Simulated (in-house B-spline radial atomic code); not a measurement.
# Ds⁴⁺: excited configurations, part 2 of 2

Aim: the energies of several excited configurations of Ds⁴⁺ above a reference configuration, each from its own self-consistent run.

Calculated with an in-house B-spline radial atomic code; Dirac-Coulomb Hartree-Fock. Aim: the energies of several excited configurations of Ds⁴⁺ above a reference configuration, each from its own self-consistent run.

### Step 5. [Xe] 4f14 5d9 5f14 6s2 6p6 6d5 7s1 10g1

The run's settings:

```ini
Z = 110
electrons = 106.0
configuration = [Xe] 4f14 5d9 5f14 6s2 6p6 6d5 7s1 10g1
hamiltonian = dirac
method = hf
spin_polarised = False
nucleus = fermi
rms_radius = 6.0522139476378785
mass_number = 282
atomic_mass = 282.166174
speed_of_light = 137.035999084
```

Results of the run:

```text
{
  "status": "converged",
  "scf [iteration, energy, orbital gradient]": [
    [1, -45009.541607, 3.72],
    [2, -45020.2236347, 0.286],
    [3, -45021.0571293, 0.126],
    [4, -45021.1417273, 0.0515],
    [5, -45021.1535233, 0.0117],
    [6, -45021.154473, 0.00109],
    [7, -45021.1544836, 0.000515],
    [8, -45021.1544884, 4.8e-05],
    [9, -45021.1544884, 9e-07]
  ],
  "energy [hartree]": {"total": -45021.1544884, "kinetic": 62908.7484702, "nuclear": -123176.228484, "coulomb": 15892.8929404, "exact_exchange": -646.567415063},
  "breit [hartree]": {"gaunt": 82.54275, "retardation": -8.401458, "frequency_dependence": -2.353367},
  "qed [hartree]": {"self_energy": 78.63938, "uehling": -27.08002, "wichmann_kroll": 1.693751},
  "recoil [hartree]": 0.04333125,
  "total_with_corrections [hartree]": -44896.0701297,
  "orbitals [hartree, bohr; first row names the columns]": [
    ["name", "occ", "eps", "<r>"],
    ["1s1/2", 2.0, -6736.5468, 0.010168],
    ["2s1/2", 2.0, -1367.0576, 0.041707],
    ["2p1/2", 2.0, -1328.2338, 0.032587],
    ["2p3/2", 4.0, -968.42181, 0.04558],
    ["3s1/2", 2.0, -370.14561, 0.11023],
    ["3p1/2", 2.0, -351.74449, 0.10218],
    ["3p3/2", 4.0, -264.501, 0.12525],
    ["3d3/2", 4.0, -236.23554, 0.10701],
    ["3d5/2", 6.0, -221.06344, 0.11336],
    ["4s1/2", 2.0, -108.43147, 0.23678],
    ["4p1/2", 2.0, -99.518773, 0.23261],
    ["4p3/2", 4.0, -74.621409, 0.2741],
    ["4d3/2", 4.0, -60.79699, 0.26622],
    ["4d5/2", 6.0, -56.674456, 0.27757],
    ["5s1/2", 2.0, -30.199878, 0.47273],
    ["5p1/2", 2.0, -26.190054, 0.48181],
    ["5p3/2", 4.0, -19.207677, 0.56279],
    ["4f5/2", 6.0, -38.554556, 0.25693],
    ["4f7/2", 8.0, -37.366002, 0.26221],
    ["5d3/2", 3.6, -13.365075, 0.59793],
    ["5d5/2", 5.4, -12.338602, 0.62271],
    ["5f5/2", 6.0, -5.2791596, 0.72758],
    ["5f7/2", 8.0, -5.0672406, 0.74386],
    ["6s1/2", 2.0, -7.5020515, 0.97164],
    ["6p1/2", 2.0, -5.9877169, 1.0334],
    ["6p3/2", 4.0, -4.4327925, 1.2378],
    ["6d3/2", 2.0, -2.6426844, 1.5063],
    ["6d5/2", 3.0, -2.5138102, 1.58],
    ["7s1/2", 1.0, -2.2512455, 2.0902],
    ["10g7/2", 0.44444, -0.12712929, 27.39],
    ["10g9/2", 0.55556, -0.12721205, 27.368]
  ],
  "sum_r [bohr^k]": {"-1": 1120.524, "1": 76.96406, "2": 894.1611},
  "energy_minus_base [hartree]": 11.4989831,
  "energy_minus_base_with_corrections [hartree]": 11.4894637
}
```

It took 4.4 s on 1 thread, shared host.

### Step 6. Configuration [Rn] 5f14 6d5 10d1

Changes to the settings of step 5:

```diff
@@ -2,3 +2,3 @@
 electrons = 106.0
-configuration = [Xe] 4f14 5d9 5f14 6s2 6p6 6d5 7s1 10g1
+configuration = [Rn] 5f14 6d5 10d1
 hamiltonian = dirac
```

Results of the run:

```text
{
  "status": "converged",
  "scf [iteration, energy, orbital gradient]": [
    [1, -45020.8683758, 3.73],
    [2, -45030.5855367, 0.291],
    [3, -45031.0186581, 0.119],
    [4, -45031.0778989, 0.0479],
    [5, -45031.0871802, 0.0104],
    [6, -45031.0878143, 0.000686],
    [7, -45031.0878184, 0.00021],
    [8, -45031.0878191, 6.03e-05],
    [9, -45031.0878192, 1.25e-06],
    [10, -45031.0878192, 9.99e-08]
  ],
  "energy [hartree]": {"total": -45031.0878192, "kinetic": 62916.1773011, "nuclear": -123251.999081, "coulomb": 15953.9496434, "exact_exchange": -649.215682878},
  "breit [hartree]": {"gaunt": 82.5552, "retardation": -8.403711, "frequency_dependence": -2.353166},
  "qed [hartree]": {"self_energy": 78.62982, "uehling": -27.07636, "wichmann_kroll": 1.693535},
  "recoil [hartree]": 0.04331222,
  "total_with_corrections [hartree]": -44905.9991948,
  "orbitals [hartree, bohr; first row names the columns]": [
    ["name", "occ", "eps", "<r>"],
    ["1s1/2", 2.0, -6735.8255, 0.010168],
    ["2s1/2", 2.0, -1366.3296, 0.041708],
    ["2p1/2", 2.0, -1327.5059, 0.032587],
    ["2p3/2", 4.0, -967.69837, 0.045581],
    ["3s1/2", 2.0, -369.46066, 0.11023],
    ["3p1/2", 2.0, -351.05724, 0.10218],
    ["3p3/2", 4.0, -263.82284, 0.12526],
    ["3d3/2", 4.0, -235.55165, 0.10702],
    ["3d5/2", 6.0, -220.38212, 0.11336],
    ["4s1/2", 2.0, -107.78063, 0.23681],
    ["4p1/2", 2.0, -98.871348, 0.23263],
    ["4p3/2", 4.0, -73.978703, 0.27415],
    ["4d3/2", 4.0, -60.160452, 0.26602],
    ["4d5/2", 6.0, -56.03947, 0.27735],
    ["5s1/2", 2.0, -29.637352, 0.47369],
    ["5p1/2", 2.0, -25.652932, 0.48293],
    ["5p3/2", 4.0, -18.713364, 0.56455],
    ["4f5/2", 6.0, -37.9095, 0.25707],
    ["4f7/2", 8.0, -36.721422, 0.26235],
    ["5d3/2", 4.0, -12.838682, 0.60152],
    ["5d5/2", 6.0, -11.820464, 0.62698],
    ["6s1/2", 2.0, -7.134383, 0.98368],
    ["6p1/2", 2.0, -5.6538901, 1.0479],
    ["6p3/2", 4.0, -4.1602223, 1.2589],
    ["5f5/2", 6.0, -4.8352551, 0.73895],
    ["5f7/2", 8.0, -4.6297967, 0.75644],
    ["6d3/2", 2.0, -2.4378212, 1.5536],
    ["6d5/2", 3.0, -2.3218981, 1.6307],
    ["10d3/2", 0.4, -0.26806129, 13.497],
    ["10d5/2", 0.6, -0.26432147, 13.698]
  ],
  "sum_r [bohr^k]": {"-1": 1121.212, "1": 62.33074, "2": 251.8041},
  "energy_minus_base [hartree]": 1.56565229,
  "energy_minus_base_with_corrections [hartree]": 1.56039852
}
```

Wall time 2.1 s (1 thread, shared host).

### Step 7. Run with [Rn] 5f14 6d5 11s1

Changes to the settings of step 6:

```diff
@@ -2,3 +2,3 @@
 electrons = 106.0
-configuration = [Rn] 5f14 6d5 10d1
+configuration = [Rn] 5f14 6d5 11s1
 hamiltonian = dirac
```

Results of the run:

```text
{
  "status": "converged",
  "scf [iteration, energy, orbital gradient]": [
    [1, -45020.8673681, 3.73],
    [2, -45030.5303197, 0.292],
    [3, -45031.0210452, 0.12],
    [4, -45031.0857796, 0.0481],
    [5, -45031.0954267, 0.0107],
    [6, -45031.0961562, 0.00074],
    [7, -45031.0961611, 0.00025],
    [8, -45031.0961622, 5.41e-05],
    [9, -45031.0961623, 9.37e-07]
  ],
  "energy [hartree]": {"total": -45031.0961623, "kinetic": 62916.2485511, "nuclear": -123251.848653, "coulomb": 15953.7183936, "exact_exchange": -649.214453836},
  "breit [hartree]": {"gaunt": 82.55529, "retardation": -8.403717, "frequency_dependence": -2.35316},
  "qed [hartree]": {"self_energy": 78.63004, "uehling": -27.07645, "wichmann_kroll": 1.69354},
  "recoil [hartree]": 0.04331217,
  "total_with_corrections [hartree]": -44906.0073058,
  "orbitals [hartree, bohr; first row names the columns]": [
    ["name", "occ", "eps", "<r>"],
    ["1s1/2", 2.0, -6735.8276, 0.010168],
    ["2s1/2", 2.0, -1366.332, 0.041708],
    ["2p1/2", 2.0, -1327.5082, 0.032587],
    ["2p3/2", 4.0, -967.70069, 0.045581],
    ["3s1/2", 2.0, -369.46301, 0.11023],
    ["3p1/2", 2.0, -351.05954, 0.10218],
    ["3p3/2", 4.0, -263.82512, 0.12526],
    ["3d3/2", 4.0, -235.55394, 0.10702],
    ["3d5/2", 6.0, -220.38439, 0.11336],
    ["4s1/2", 2.0, -107.78294, 0.23681],
    ["4p1/2", 2.0, -98.873579, 0.23263],
    ["4p3/2", 4.0, -73.980938, 0.27415],
    ["4d3/2", 4.0, -60.162652, 0.26602],
    ["4d5/2", 6.0, -56.041668, 0.27735],
    ["5s1/2", 2.0, -29.639644, 0.47369],
    ["5p1/2", 2.0, -25.655092, 0.48293],
    ["5p3/2", 4.0, -18.715558, 0.56455],
    ["4f5/2", 6.0, -37.911717, 0.25707],
    ["4f7/2", 8.0, -36.723638, 0.26235],
    ["5d3/2", 4.0, -12.840832, 0.60152],
    ["5d5/2", 6.0, -11.822618, 0.62699],
    ["6s1/2", 2.0, -7.1367076, 0.98362],
    ["6p1/2", 2.0, -5.6558759, 1.0479],
    ["6p3/2", 4.0, -4.1621963, 1.259],
    ["5f5/2", 6.0, -4.837411, 0.73894],
    ["5f7/2", 8.0, -4.6319521, 0.75643],
    ["6d3/2", 2.0, -2.4396814, 1.5538],
    ["6d5/2", 3.0, -2.3237516, 1.6309],
    ["11s1/2", 1.0, -0.27415448, 13.741]
  ],
  "sum_r [bohr^k]": {"-1": 1121.211, "1": 62.45465, "2": 254.655},
  "energy_minus_base [hartree]": 1.55730919,
  "energy_minus_base_with_corrections [hartree]": 1.55228752
}
```

Run time: 1.9 s. Hardware: 1 thread, shared host.

### Step 8. All configurations in order

The summary covers parts 1 to 2.

| net move | configuration | energy above the reference (eV) | with Breit, QED, recoil (eV) | largest <r> (bohr) |
| --- | --- | --- | --- | --- |
| 7s → 11s | [Rn] 5f14 6d5 11s1 | 42.377 | 42.240 | 13.7 |
| 7s → 10d | [Rn] 5f14 6d5 10d1 | 42.604 | 42.461 | 13.7 |
| 5f → 8f | [Rn] 5f13 6d5 7s1 8f1 | 103.75 | 104.04 | 9.08 |
| 5d → 7d | [Xe] 4f14 5d9 5f14 6s2 6p6 6d5 7s1 7d1 | 291.94 | 291.68 | 3.84 |
| 5d → 7g | [Xe] 4f14 5d9 5f14 6s2 6p6 6d5 7s1 7g1 | 309.29 | 309.03 | 12.3 |
| 5d → 10g | [Xe] 4f14 5d9 5f14 6s2 6p6 6d5 7s1 10g1 | 312.90 | 312.64 | 27.4 |

Quantum defects of the promoted electron, δ = n − ζ/√(−2ε) with ζ = 5 and ε its orbital energy in hartree:

| promotion | δ |
| --- | --- |
| 7s → 11s | 4.248 |
| 7s → 10d | 3.143 |
| 5f → 8f | 2.161 |
| 5d → 10g | 0.086 |

**Reading.** At the bottom stands 7s → 11s (42.377 eV), at the top 5d → 10g (312.90 eV). Koopmans' estimate of the ionisation threshold is 50.112 eV; 4 configurations exceed it by over 2 % and could autoionise. Of those tabulated, the defect is largest for 11s (4.25) and least for 10g (0.09): low angular momentum penetrates the core, high angular momentum stays outside it. Two partly filled shells share a symmetry and can mix in the average, which may lower the energy, for: 7s → 10d; 5f → 8f; 5d → 7d; 5d → 7g; 5d → 10g. These are averages over configurations, without correlation, not spectroscopic levels.
